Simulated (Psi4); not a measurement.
# TPSS/def2-SVP (core potential) run of SnH3Cl (SMILES [Cl][SnH3])

Aim: the energy change on altering one bond length of SnH3Cl at TPSS/def2-SVP (core potential), from 2 runs. Input form: an ASE script.

The results are computed with Psi4 1.11.

12 further runs of the same task are left out: 12 that didn't finish.

### Step 1. Starting point

SnH3Cl has 5 atoms, charge 0, and is taken as a singlet. As SMILES, `[Cl][SnH3]`. The coordinates come from a PBE0-D4/def2-TZVP relaxation.

Bond lengths: Cl1–Sn2 2.334 Å, Sn2–H3 1.700 Å, Sn2–H4 1.700 Å, Sn2–H5 1.700 Å. Angles: Cl1–Sn2–H3 106.1°, Cl1–Sn2–H4 106.1°, Cl1–Sn2–H5 106.1°, H3–Sn2–H4 112.7°, H3–Sn2–H5 112.7°, H4–Sn2–H5 112.7°.

### Step 2. Energy and gradient at TPSS/def2-SVP (core potential)

Input file run.py:

```python
import numpy as np
from ase.calculators.psi4 import Psi4
from ase import Atoms

a = Atoms(['Cl', 'Sn', 'H', 'H', 'H'], positions=[
    [-1.839400, 0.332400, 1.029900],
    [0.168900, -0.044500, -0.097500],
    [-0.120500, 0.362900, -1.722400],
    [0.522700, -1.694200, 0.111100],
    [1.318200, 0.969900, 0.637400],
])
calc = Psi4(atoms=a, method='tpss', basis='def2-SVP', memory='1600MB', num_threads=1, charge=0, multiplicity=1, label='psi4-calc')
calc.psi4.set_options({'puream': True, 'e_convergence': 1e-09, 'd_convergence': 1e-08, 'scf_type': 'pk', 'dft_radial_points': 99, 'dft_spherical_points': 590})
a.calc = calc

forces = a.get_forces()
print(f'energy: {a.get_potential_energy():.6f} eV')
print('forces / eV A^-1')
print(np.round(forces, 5))
```

Launch:

```
$ python run.py
```

psi4-calc.dat:

```text
gradient() will perform analytic gradient computation.

   => Loading Basis Set <=

    Name: DEF2-SVP
    Role: ORBITAL
    Keyword: BASIS

    !!!  WARNING: ECP capability is in beta. Please check occupations closely.  !!!

         ---------------------------------------------------------
                                   SCF
                              RKS Reference
                        1 Threads,   1525 MiB Core
         ---------------------------------------------------------

  ==> Geometry <==

    Molecular point group: c1
    Full point group: C1

    Geometry (in Angstrom), charge = 0, multiplicity = 1:

       Center              X                  Y                   Z               Mass
    ------------   -----------------  -----------------  -----------------  -----------------
         CL          -1.571269345055     0.294882736327     0.882064378292    34.968852682000
         SN           0.437030654945    -0.082017263673    -0.245335621708   119.902201630000
         H            0.147630654945     0.325382736327    -1.870235621708     1.007825032230
         H            0.790830654945    -1.731717263673    -0.036735621708     1.007825032230
         H            1.586330654945     0.932382736327     0.489564378292     1.007825032230

  Running in c1 symmetry.

  Rotational constants: A =      2.08899  B =      0.10916  C =      0.10916 [cm^-1]
  Rotational constants: A =  62626.32730  B =   3272.48303  C =   3272.47960 [MHz]
  Nuclear repulsion =  114.226496944951634

  Charge       = 0
  Multiplicity = 1
  Electrons    = 42
  Nalpha       = 21
  Nbeta        = 21

  ==> Algorithm <==

  SCF Algorithm Type is PK.
  DIIS enabled.
  MOM disabled.
  Fractional occupation disabled.
  Guess Type is SAD.
  Energy threshold   = 1.00e-09
  Density threshold  = 1.00e-08
  Integral threshold = 1.00e-12

  ==> Primary Basis <==

  Basis Set: DEF2-SVP
    Blend: DEF2-SVP
    Number of shells: 27
    Number of basis functions: 59
    Number of Cartesian functions: 62
    Spherical Harmonics?: true
    Max angular momentum: 2

  Core potential: DEF2-SVP
    Number of shells: 4
    Number of ECP primitives: 18
    Number of ECP core electrons: 28
    Max angular momentum: 3

  ==> DFT Potential <==

   => LibXC <=

    Version 7.1.2

   => Composite Functional: TPSS <=

    TPSS Meta-GGA XC Functional

    Deriv               =              1
    GGA                 =           TRUE
    Meta                =           TRUE

    Exchange Hybrid     =          FALSE
    MP2 Hybrid          =          FALSE

   => Exchange Functionals <=

    1.0000   XC_MGGA_X_TPSS

   => Correlation Functionals <=

    1.0000   XC_MGGA_C_TPSS

   => LibXC Density Thresholds  <==

    XC_MGGA_C_TPSS:  1.00E-15
    XC_MGGA_X_TPSS:  1.00E-15

   => Molecular Quadrature <=

    Radial Scheme          =       TREUTLER
    Pruning Scheme         =           NONE
    Nuclear Scheme         =       TREUTLER

    Blocking Scheme        =         OCTREE
    BS radius alpha        =              1
    Pruning alpha          =              1
    Radial Points          =             99
    Spherical Points       =            590
    Total Points           =         276604
    Total Blocks           =           2074
    Max Points             =            256
    Max Functions          =             59
    Weights Tolerance      =       1.00E-15

  ==> Integral Setup <==

  Using in-core PK algorithm.
   Calculation information:
      Number of atoms:                   5
      Number of AO shells:              27
      Number of primitives:             56
      Number of atomic orbitals:        62
      Number of basis functions:        59

      Integral cutoff                 1.00e-12
      Number of threads:                 1

  Performing in-core PK
  Using 3134670 doubles for integral storage.
  We computed 68839 shell quartets total.
  Whereas there are 71631 unique shell quartets.

  ==> DiskJK: Disk-Based J/K Matrices <==

    J tasked:                  Yes
    K tasked:                   No
    wK tasked:                  No
    Memory [MiB]:              131
    Schwarz Cutoff:          1E-12

  Cached 100.0% of DFT collocation blocks in 0.989 [GiB].

  Minimum eigenvalue in the overlap matrix is 2.0649822935E-02.
  Reciprocal condition number of the overlap matrix is 5.3386070565E-03.
    Using symmetric orthogonalization.

  ==> Pre-Iterations <==

  SCF Guess: Superposition of Atomic Densities via on-the-fly atomic UHF (no occupation information).

   -------------------------
    Irrep   Nso     Nmo
   -------------------------
     A         59      59
   -------------------------
    Total      59      59
   -------------------------

  ==> Iterations <==

                        Total Energy        Delta E     RMS |[F,P]|

   @RKS iter SAD:  -674.82686523147333   -6.74827e+02   0.00000e+00
   @RKS iter   1:  -676.04377336542450   -1.21691e+00   5.50889e-03 ADIIS/DIIS
   @RKS iter   2:  -676.06385485142596   -2.00815e-02   5.01234e-03 ADIIS/DIIS
   @RKS iter   3:  -676.10548899720754   -4.16341e-02   6.95299e-04 ADIIS/DIIS
   @RKS iter   4:  -676.10633154134780   -8.42544e-04   2.38673e-04 ADIIS/DIIS
   @RKS iter   5:  -676.10645893578032   -1.27394e-04   4.91603e-05 DIIS
   @RKS iter   6:  -676.10646605021975   -7.11444e-06   5.16818e-06 DIIS
   @RKS iter   7:  -676.10646612164908   -7.14293e-08   8.67472e-07 DIIS
   @RKS iter   8:  -676.10646612367736   -2.02829e-09   1.81670e-07 DIIS
   @RKS iter   9:  -676.10646612375558   -7.82165e-11   2.92113e-08 DIIS
   @RKS iter  10:  -676.10646612375683   -1.25056e-12   8.82949e-09 DIIS
  Energy and wave function converged.

  ==> Post-Iterations <==

   Electrons on quadrature grid:
      Ntotal   =   42.0000003175 ; deviation = 3.175e-07

    Orbital Energies [Eh]
    ---------------------

    Doubly Occupied:

       1A   -100.946815     2A     -9.220220     3A     -7.005280
       4A     -6.997491     5A     -6.997491     6A     -4.956617
       7A     -3.331909     8A     -3.326273     9A     -3.326273
      10A     -0.977962    11A     -0.972478    12A     -0.972478
      13A     -0.968148    14A     -0.968147    15A     -0.730814
      16A     -0.490213    17A     -0.327166    18A     -0.327160
      19A     -0.324960    20A     -0.265534    21A     -0.265533

    Virtual:

      22A     -0.049042    23A     -0.016269    24A      0.021938
      25A      0.021947    26A      0.152603    27A      0.182670
      28A      0.182672    29A      0.191110    30A      0.272789
      31A      0.272790    32A      0.407052    33A      0.407053
      34A      0.424432    35A      0.540312    36A      0.656502
      37A      0.692462    38A      0.692473    39A      0.765932
      40A      0.765937    41A      0.789078    42A      0.789084
      43A      0.851470    44A      0.935789    45A      0.935790
      46A      1.213206    47A      1.345631    48A      1.477978
      49A      1.477988    50A      1.527479    51A      1.634019
      52A      1.634026    53A      1.740530    54A      1.911574
      55A      1.911577    56A     14.738749    57A     14.738759
      58A     14.877528    59A     51.686567

    Final Occupation by Irrep:
              A
    DOCC [    21 ]
    NA   [    21 ]
    NB   [    21 ]

  @RKS Final Energy:  -676.10646612375683

   => Energetics <=

    Nuclear Repulsion Energy =            114.2264969449516343
    One-Electron Energy =               -1241.0526729277564755
    Two-Electron Energy =                 498.0717951418939720
    DFT Exchange-Correlation Energy =     -47.3520852828458700
    Empirical Dispersion Energy =           0.0000000000000000
    VV10 Nonlocal Energy =                  0.0000000000000000
    Total Energy =                       -676.1064661237568316

Computation Completed

Properties will be evaluated at   0.000000,   0.000000,   0.000000 [a0]

Properties computed using the SCF density matrix

 Multipole Moments:

 ------------------------------------------------------------------------------------
     Multipole            Electronic (a.u.)      Nuclear  (a.u.)        Total (a.u.)
 ------------------------------------------------------------------------------------

 L = 1.  Multiply by 2.5417464519 to convert [e a0] to [Debye]
 Dipole X            :         28.3360678          -27.5373017            0.7987661
 Dipole Y            :         -5.3176251            5.1677867           -0.1498385
 Dipole Z            :        -15.9069090           15.4585340           -0.4483750
 Magnitude           :                                                    0.9281805

 ------------------------------------------------------------------------------------

	total time  =          9 seconds =       0.15 minutes

         ------------------------------------------------------------
                                   SCF GRAD
         ------------------------------------------------------------

  ==> Geometry <==

    Molecular point group: c1
    Full point group: C1

    Geometry (in Angstrom), charge = 0, multiplicity = 1:

       Center              X                  Y                   Z               Mass
    ------------   -----------------  -----------------  -----------------  -----------------
         CL          -1.571269345055     0.294882736327     0.882064378292    34.968852682000
         SN           0.437030654945    -0.082017263673    -0.245335621708   119.902201630000
         H            0.147630654945     0.325382736327    -1.870235621708     1.007825032230
         H            0.790830654945    -1.731717263673    -0.036735621708     1.007825032230
         H            1.586330654945     0.932382736327     0.489564378292     1.007825032230

  Nuclear repulsion =  114.226496944951634

  ==> Basis Set <==

  Basis Set: DEF2-SVP
    Blend: DEF2-SVP
    Number of shells: 27
    Number of basis functions: 59
    Number of Cartesian functions: 62
    Spherical Harmonics?: true
    Max angular momentum: 2

  Core potential: DEF2-SVP
    Number of shells: 4
    Number of ECP primitives: 18
    Number of ECP core electrons: 28
    Max angular momentum: 3

  ==> DirectJKGrad: Integral-Direct SCF Gradients <==

    Gradient:                    1
    J tasked:                  Yes
    K tasked:                   No
    wK tasked:                  No
    Integrals threads:           1
    Schwarz Cutoff:          1E-12

  ==> DFT Potential <==

   => LibXC <=

    Version 7.1.2

   => Composite Functional: TPSS <=

    TPSS Meta-GGA XC Functional

    Deriv               =              1
    GGA                 =           TRUE
    Meta                =           TRUE

    Exchange Hybrid     =          FALSE
    MP2 Hybrid          =          FALSE

   => Exchange Functionals <=

    1.0000   XC_MGGA_X_TPSS

   => Correlation Functionals <=

    1.0000   XC_MGGA_C_TPSS

   => LibXC Density Thresholds  <==

    XC_MGGA_C_TPSS:  1.00E-15
    XC_MGGA_X_TPSS:  1.00E-15

   => Molecular Quadrature <=

    Radial Scheme          =       TREUTLER
    Pruning Scheme         =           NONE
    Nuclear Scheme         =       TREUTLER

    Blocking Scheme        =         OCTREE
    BS radius alpha        =              1
    Pruning alpha          =              1
    Radial Points          =             99
    Spherical Points       =            590
    Total Points           =         276604
    Total Blocks           =           2074
    Max Points             =            256
    Max Functions          =             59
    Weights Tolerance      =       1.00E-15

  -Total Gradient:
     Atom            X                  Y                   Z
    ------   -----------------  -----------------  -----------------
       1        0.010370176220    -0.001947153595    -0.005822203339
       2       -0.005881255568     0.001121461497     0.003303333042
       3        0.000119271546    -0.000845853591     0.004100210972
       4       -0.001377996734     0.003936282434    -0.000173689499
       5       -0.003237023938    -0.002264242012    -0.001404119356

	total time  =          2 seconds =       0.03 minutes
```

On the terminal:

```text
energy: -18397.794043 eV
forces / eV A^-1
[[-0.53326  0.10013  0.29939]
 [ 0.30243 -0.05767 -0.16986]
 [-0.00613  0.0435  -0.21084]
 [ 0.07086 -0.20241  0.00893]
 [ 0.16645  0.11643  0.0722 ]]
```

Run time: 12 s. Hardware: 1 thread of AMD EPYC 9R45 (Zen 5), shared host; peak memory 1.3 GiB.

(Continued in part 2 of 2.)
